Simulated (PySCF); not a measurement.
# hexylamine (C6H15N): a tour of settings

Aim: see how hexylamine (C6H15N) (`CCCCCCN`) answers to the choice of functional, basis, grid and SCF options.

Computed with PySCF 2.14.0, with density-fitted response routines of our own, on a single molecule in the gas phase. Atoms count from 0, in the outputs and in this text.

## (1) Starting geometry

22 atoms, charge 0, multiplicity 1; geometry from: GFN2-xTB.

Bonds of the start (Å): C0–C1 1.52, C1–C2 1.53, C2–C3 1.53, C3–C4 1.53, C4–C5 1.53, C5–N6 1.45, C0–H7 1.09, C0–H8 1.09, C0–H9 1.09, C1–H10 1.09, C1–H11 1.09, C2–H12 1.09, C2–H13 1.09, C3–H14 1.09, C3–H15 1.09, C4–H16 1.09, C4–H17 1.09, C5–H18 1.10, C5–H19 1.09, N6–H20 1.02, N6–H21 1.01.

## (2) Nuclear shieldings: PBE0/pcSseg-1

Job settings and geometry (Å):

```
{"job": {"kind": "nmr", "xc": "PBE0", "basis": "pcSseg-1"}, "charge": 0, "multiplicity": 1}
C     -3.509496     0.177524     0.288662
C     -2.191937     0.307154    -0.465752
C     -1.022414    -0.263434     0.332493
C      0.308186    -0.087741    -0.393548
C      1.473450    -0.689467     0.387407
C      2.817556    -0.373102    -0.266292
N      3.048162     1.063447    -0.274427
H     -3.461670     0.710861     1.235795
H     -4.330003     0.588208    -0.295133
H     -3.727337    -0.867604     0.497686
H     -2.267482    -0.218382    -1.420407
H     -1.998438     1.359924    -0.682976
H     -0.972694     0.238040     1.302141
H     -1.198138    -1.326146     0.519411
H      0.251990    -0.562254    -1.375755
H      0.507935     0.973236    -0.548625
H      1.472750    -0.290351     1.405216
H      1.357048    -1.773367     0.454180
H      3.612424    -0.933340     0.258083
H      2.804108    -0.707320    -1.307899
H      3.079084     1.415742     0.677252
H      3.936501     1.277757    -0.713722
```

Level: GIAO PBE0/pcSseg-1 NMR shielding, non-relativistic, gas phase.

Command:

```sh
$ OMP_NUM_THREADS=1 python probes_run.py task.json out
```

One launch serves the whole session: the jobs run in the order shown.

Standard output:

```text
coarse grid: 16880 points
cycle   1  E = -291.9161520235  dE =  4.802e-01  |g| = 5.066e-01  |ddm| = 3.873e+00
cycle   2  E = -291.8989607320  dE =  1.719e-02  |g| = 5.899e-01  |ddm| = 9.866e-01
cycle   3  E = -291.9840469034  dE = -8.509e-02  |g| = 3.923e-02  |ddm| = 5.334e-01
cycle   4  E = -291.9842593695  dE = -2.125e-04  |g| = 2.201e-02  |ddm| = 4.426e-02
cycle   5  E = -291.9843605007  dE = -1.011e-04  |g| = 4.356e-03  |ddm| = 1.961e-02
cycle   6  E = -291.9843645184  dE = -4.018e-06  |g| = 6.420e-04  |ddm| = 3.899e-03
final grid: 158824 points
cycle   7  E = -292.0263224523  dE = -5.129e-05  |g| = 1.026e-02  |ddm| = 3.111e-02
cycle   8  E = -292.0263138018  dE =  8.651e-06  |g| = 1.194e-02  |ddm| = 1.902e-02
cycle   9  E = -292.0263493637  dE = -3.556e-05  |g| = 5.410e-04  |ddm| = 1.014e-02
cycle  10  E = -292.0263494145  dE = -5.083e-08  |g| = 2.414e-04  |ddm| = 5.987e-04
cycle  11  E = -292.0263494265  dE = -1.191e-08  |g| = 3.807e-05  |ddm| = 2.019e-04
cycle  12  E = -292.0263494268  dE = -2.998e-10  |g| = 8.620e-06  |ddm| = 4.607e-05
converged SCF energy = -292.0263494268

GIAO shielding tensors (ppm)
atom      isotropic    diamagn.    paramagn.     s11        s22        s33       span
  0 C      169.368     244.236     -74.868    157.627    162.757    187.720     30.093
  1 C      158.108     246.845     -88.737    146.057    155.954    172.314     26.256
  2 C      148.273     250.661    -102.388    128.128    144.268    172.422     44.294
  3 C      154.807     250.440     -95.633    132.067    160.786    171.568     39.501
  4 C      149.054     247.065     -98.012    137.046    144.570    165.544     28.498
  5 C      139.670     243.649    -103.979    125.139    139.671    154.199     29.060
  6 N      228.833     312.914     -84.081    184.638    243.994    257.867     73.229
  7 H       30.786      28.650       2.136     26.635     29.158     36.563      9.928
  8 H       30.462      26.265       4.198     25.772     27.673     37.942     12.170
  9 H       30.772      28.339       2.432     26.649     29.049     36.617      9.967
 10 H       30.381      31.770      -1.389     25.445     30.543     35.154      9.709
 11 H       30.348      31.983      -1.635     25.368     30.818     34.858      9.490
 12 H       30.670      34.649      -3.979     26.039     31.840     34.130      8.091
 13 H       30.474      34.281      -3.807     25.982     31.568     33.873      7.891
 14 H       30.746      34.366      -3.621     25.767     31.549     34.922      9.155
 15 H       29.227      33.545      -4.319     23.114     30.767     33.799     10.685
 16 H       30.612      32.988      -2.376     26.297     30.865     34.672      8.375
 17 H       30.148      32.170      -2.021     25.574     29.766     35.105      9.531
 18 H       28.268      28.085       0.183     22.283     27.757     34.764     12.481
 19 H       29.105      29.861      -0.756     25.281     28.159     33.875      8.594
 20 H       31.857      30.798       1.059     25.130     30.384     40.058     14.928
 21 H       30.948      27.967       2.981     23.384     27.832     41.629     18.244
```

It took 28 s on 1 thread of Arm Neoverse V1, shared host; peak memory 0.85 GiB.

Shifts follow as δ = σ(reference) − σ, with reference shieldings (ppm) from runs at the same level and on the same kind of geometry: ¹H TMS 31.72, ¹³C TMS 186.9, ¹⁵N NH3 267.7. The references are single molecules in the gas phase, so shifts against H2O, NH3, PH3, H3PO4 or CFCl3 are not on the usual liquid scales and can be off by tens of ppm. Atoms listed in one row are averaged.

```tsv
atoms	environment	σ (ppm)	δ (ppm)	δ scaled to CDCl3
C5	sp3 CH2 bonded to N	139.7	47.3	44.2
C2	sp3 CH2	148.3	38.7	35.8
C4	sp3 CH2	149.1	37.9	35.0
C3	sp3 CH2	154.8	32.1	29.4
C1	sp3 CH2	158.1	28.8	26.2
C0	methyl carbon	169.4	17.6	15.2
H18, H19	hydrogen on an sp3 CH2 bonded to N	28.69	3.03	2.96
H14, H15	hydrogen on an sp3 CH2	29.99	1.73	1.74
H10, H11	hydrogen on an sp3 CH2	30.36	1.35	1.38
H16, H17	hydrogen on an sp3 CH2	30.38	1.34	1.37
H12, H13	hydrogen on an sp3 CH2	30.57	1.14	1.18
H7, H8, H9	hydrogen on a methyl carbon	30.67	1.04	1.09
H20, H21	hydrogen on an amine nitrogen	31.40	0.31	–
N6	amine nitrogen	228.8	38.9	–
```

The scaled column applies a straight-line fit of computed shieldings to shifts measured in CDCl3 (root-mean-square error 0.16 ppm for H, 1.9 ppm for C).

The run also stored atomic charges by several schemes (e):

```tsv
atoms	Mulliken	IAO	Hirshfeld	ESP fit
C0	-0.25	-0.42	-0.12	-0.32
C1	-0.27	-0.24	-0.07	0.24
C2	-0.25	-0.25	-0.07	-0.09
C3	-0.23	-0.25	-0.07	0.27
C4	-0.25	-0.25	-0.07	-0.17
C5	-0.06	-0.14	-0.03	0.29
N6	-0.45	-0.58	-0.23	-0.92
```

Mayer bond orders: C0–C1 1.06, C1–C2 1.04, C2–C3 1.04, C3–C4 1.02, C4–C5 1.05, C5–N6 1.02.

## (3) TDDFT and polarisability: PBE0/def2-SVPD

Same as in step 2 but for these lines:

```diff
@@ -1,2 +1,2 @@
-{"job": {"kind": "nmr", "xc": "PBE0", "basis": "pcSseg-1"}, "charge": 0, "multiplicity": 1}
+{"job": {"kind": "uv", "xc": "PBE0", "basis": "def2-SVPD", "nstates": 6, "ntriplets": 2}, "charge": 0, "multiplicity": 1}
 C     -3.509496     0.177524     0.288662
```

Method: TDDFT PBE0/def2-SVPD, vertical, gas phase, core orbitals frozen in the response.

Standard output:

```text
coarse grid: 16880 points
cycle   1  E = -291.7708496497  dE =  4.095e-01  |g| = 4.841e-01  |ddm| = 6.071e+00
cycle   2  E = -291.7494409009  dE =  2.141e-02  |g| = 5.844e-01  |ddm| = 2.202e+00
cycle   3  E = -291.8353238830  dE = -8.588e-02  |g| = 4.620e-02  |ddm| = 1.161e+00
cycle   4  E = -291.8356452842  dE = -3.214e-04  |g| = 2.654e-02  |ddm| = 1.242e-01
cycle   5  E = -291.8358030788  dE = -1.578e-04  |g| = 3.957e-03  |ddm| = 5.273e-02
cycle   6  E = -291.8358066502  dE = -3.571e-06  |g| = 8.127e-04  |ddm| = 1.463e-02
final grid: 158824 points
cycle   7  E = -291.8768463920  dE = -5.750e-05  |g| = 9.879e-03  |ddm| = 1.600e-01
cycle   8  E = -291.8768371082  dE =  9.284e-06  |g| = 1.165e-02  |ddm| = 3.555e-02
cycle   9  E = -291.8768718962  dE = -3.479e-05  |g| = 7.151e-04  |ddm| = 1.885e-02
cycle  10  E = -291.8768719980  dE = -1.018e-07  |g| = 2.552e-04  |ddm| = 1.935e-03
cycle  11  E = -291.8768720121  dE = -1.415e-08  |g| = 4.382e-05  |ddm| = 6.064e-04
cycle  12  E = -291.8768720126  dE = -4.486e-10  |g| = 1.115e-05  |ddm| = 1.490e-04
converged SCF energy = -291.8768720126

Static polarisability (au): isotropic 84.493, principal 74.562 78.025 100.891

Singlet excitations
state   eV       nm        f      main configurations
  1   6.2038    199.9   0.00841   H->L 0.84, H->L+1 0.10
  2   7.0564    175.7   0.00029   H->L+1 0.60, H->L+2 0.14, H->L 0.12
  3   7.1721    172.9   0.01017   H->L+3 0.56, H->L+2 0.22
  4   7.2290    171.5   0.03311   H->L+2 0.50, H->L+3 0.23, H->L+1 0.14
  5   7.6718    161.6   0.00336   H->L+4 0.65, H->L+1 0.11, H->L+3 0.10
  6   7.9573    155.8   0.01646   H->L+5 0.74, H->L+2 0.08

Triplet excitations (Tamm-Dancoff, eV): 5.9155 6.9847
```

It took 48 s on 1 thread of Arm Neoverse V1, shared host; peak memory 1.1 GiB.

The orbitals next to the gap, with their largest atomic shares:

```tsv
orbital	eV	atoms
HOMO−3	-9.04	C2 19 %, C3 18 %, C1 12 %
HOMO−2	-8.93	C2 20 %, C3 15 %, C1 13 %
HOMO−1	-8.64	C2 19 %, C3 16 %, C1 14 %
HOMO	-6.77	N6 60 %, C5 13 %, H18 7 %
LUMO	0.81	C5 16 %, C4 10 %, H21 10 %
LUMO+1	1.07	C0 21 %, C1 11 %, H8 7 %
LUMO+2	1.45	H16 12 %, H14 8 %, H12 8 %
```

With each of the 6 states as a Gaussian band of 0.4 eV half-width at 1/e, the curve within the window shown has maxima at 199 nm (ε 340), 171 nm (ε 1,800) L/(mol cm). Beyond the last state computed it falls off for lack of states. The curve at chosen wavelengths:

(nm, ε (L/mol/cm)): (150, 398), (153, 650), (156, 819), (159, 910), (161, 991), (164, 1229), (167, 1560), (170, 1795), (173, 1765), (176, 1468), (178, 1190), (181, 779), (184, 477), (187, 317), (190, 271), (193, 290), (195, 314), (198, 341), (201, 339), (204, 307), (207, 253), (210, 191), (212, 152), (215, 101), (218, 63), (221, 37)

Further results of this job:

```tsv
property	computed
dipole moment (D)	1.25
polarisability (Å³)	12.52
HOMO–LUMO gap (eV)	7.58
−ε(HOMO) (eV)	6.77
```

## (4) Shielding tensors: B97-D/pcSseg-0

Same as in step 3 but for these lines:

```diff
@@ -1,2 +1,2 @@
-{"job": {"kind": "uv", "xc": "PBE0", "basis": "def2-SVPD", "nstates": 6, "ntriplets": 2}, "charge": 0, "multiplicity": 1}
+{"job": {"kind": "nmr", "xc": "B97-D", "basis": "pcSseg-0", "pop": true, "scf": {"aux": "def2-qzvpp-jkfit"}}, "charge": 0, "multiplicity": 1}
 C     -3.509496     0.177524     0.288662
```

Method: GIAO B97-D/pcSseg-0 NMR shielding, non-relativistic, gas phase.

Standard output:

```text
final grid: 158824 points
cycle   1  E = -291.4495189941  dE =  1.921e-01  |g| = 5.690e-01  |ddm| = 4.185e+00
cycle   2  E = -291.3611847630  dE =  8.833e-02  |g| = 8.312e-01  |ddm| = 1.839e+00
cycle   3  E = -291.5374589687  dE = -1.763e-01  |g| = 4.680e-02  |ddm| = 1.130e+00
cycle   4  E = -291.5377325972  dE = -2.736e-04  |g| = 3.468e-02  |ddm| = 1.046e-01
cycle   5  E = -291.5379981906  dE = -2.656e-04  |g| = 1.983e-03  |ddm| = 3.716e-02
cycle   6  E = -291.5379993424  dE = -1.152e-06  |g| = 8.081e-04  |ddm| = 5.339e-03
cycle   7  E = -291.5379995165  dE = -1.741e-07  |g| = 2.104e-04  |ddm| = 1.381e-03
cycle   8  E = -291.5379995285  dE = -1.206e-08  |g| = 2.683e-05  |ddm| = 3.463e-04
cycle   9  E = -291.5379995288  dE = -2.254e-10  |g| = 7.774e-06  |ddm| = 6.098e-05
converged SCF energy = -291.5379995288

GIAO shielding tensors (ppm)
atom      isotropic    diamagn.    paramagn.     s11        s22        s33       span
  0 C      170.588     243.215     -72.628    158.369    163.529    189.864     31.495
  1 C      160.762     245.435     -84.673    146.848    157.860    177.578     30.730
  2 C      151.013     246.699     -95.686    129.448    146.134    177.458     48.009
  3 C      156.669     246.198     -89.529    132.766    160.452    176.788     44.022
  4 C      150.466     244.275     -93.809    135.661    145.395    170.341     34.680
  5 C      139.341     243.158    -103.817    120.598    139.998    157.428     36.830
  6 N      224.224     312.350     -88.127    183.697    238.448    250.527     66.831
  7 H       32.240      28.088       4.152     28.258     30.742     37.719      9.461
  8 H       32.011      27.986       4.025     27.477     29.299     39.258     11.781
  9 H       32.230      28.341       3.889     28.304     30.607     37.779      9.476
 10 H       31.956      31.887       0.069     26.982     32.440     36.447      9.465
 11 H       31.905      31.256       0.648     26.884     32.710     36.120      9.236
 12 H       32.227      32.844      -0.617     27.535     33.841     35.304      7.769
 13 H       32.020      33.417      -1.396     27.531     33.505     35.025      7.494
 14 H       32.269      33.011      -0.742     27.300     33.642     35.866      8.566
 15 H       30.623      30.910      -0.286     24.294     32.310     35.267     10.973
 16 H       32.042      31.775       0.267     27.742     32.764     35.621      7.879
 17 H       31.804      32.264      -0.460     27.305     31.718     36.389      9.084
 18 H       29.908      30.099      -0.191     24.032     29.394     36.297     12.266
 19 H       30.468      29.706       0.762     26.563     29.821     35.018      8.456
 20 H       33.820      30.428       3.392     27.318     32.673     41.470     14.152
 21 H       33.108      30.366       2.741     25.784     29.915     43.624     17.840
```

Run time: 14 s. Hardware: 1 thread of Arm Neoverse V1, shared host; peak memory 0.48 GiB.

This run: δ C5 51.0, C4 39.9, C2 39.3, C3 33.7, H18 3.15, H14 1.89 ppm (means over like atoms).

[end of part 1 of 3]
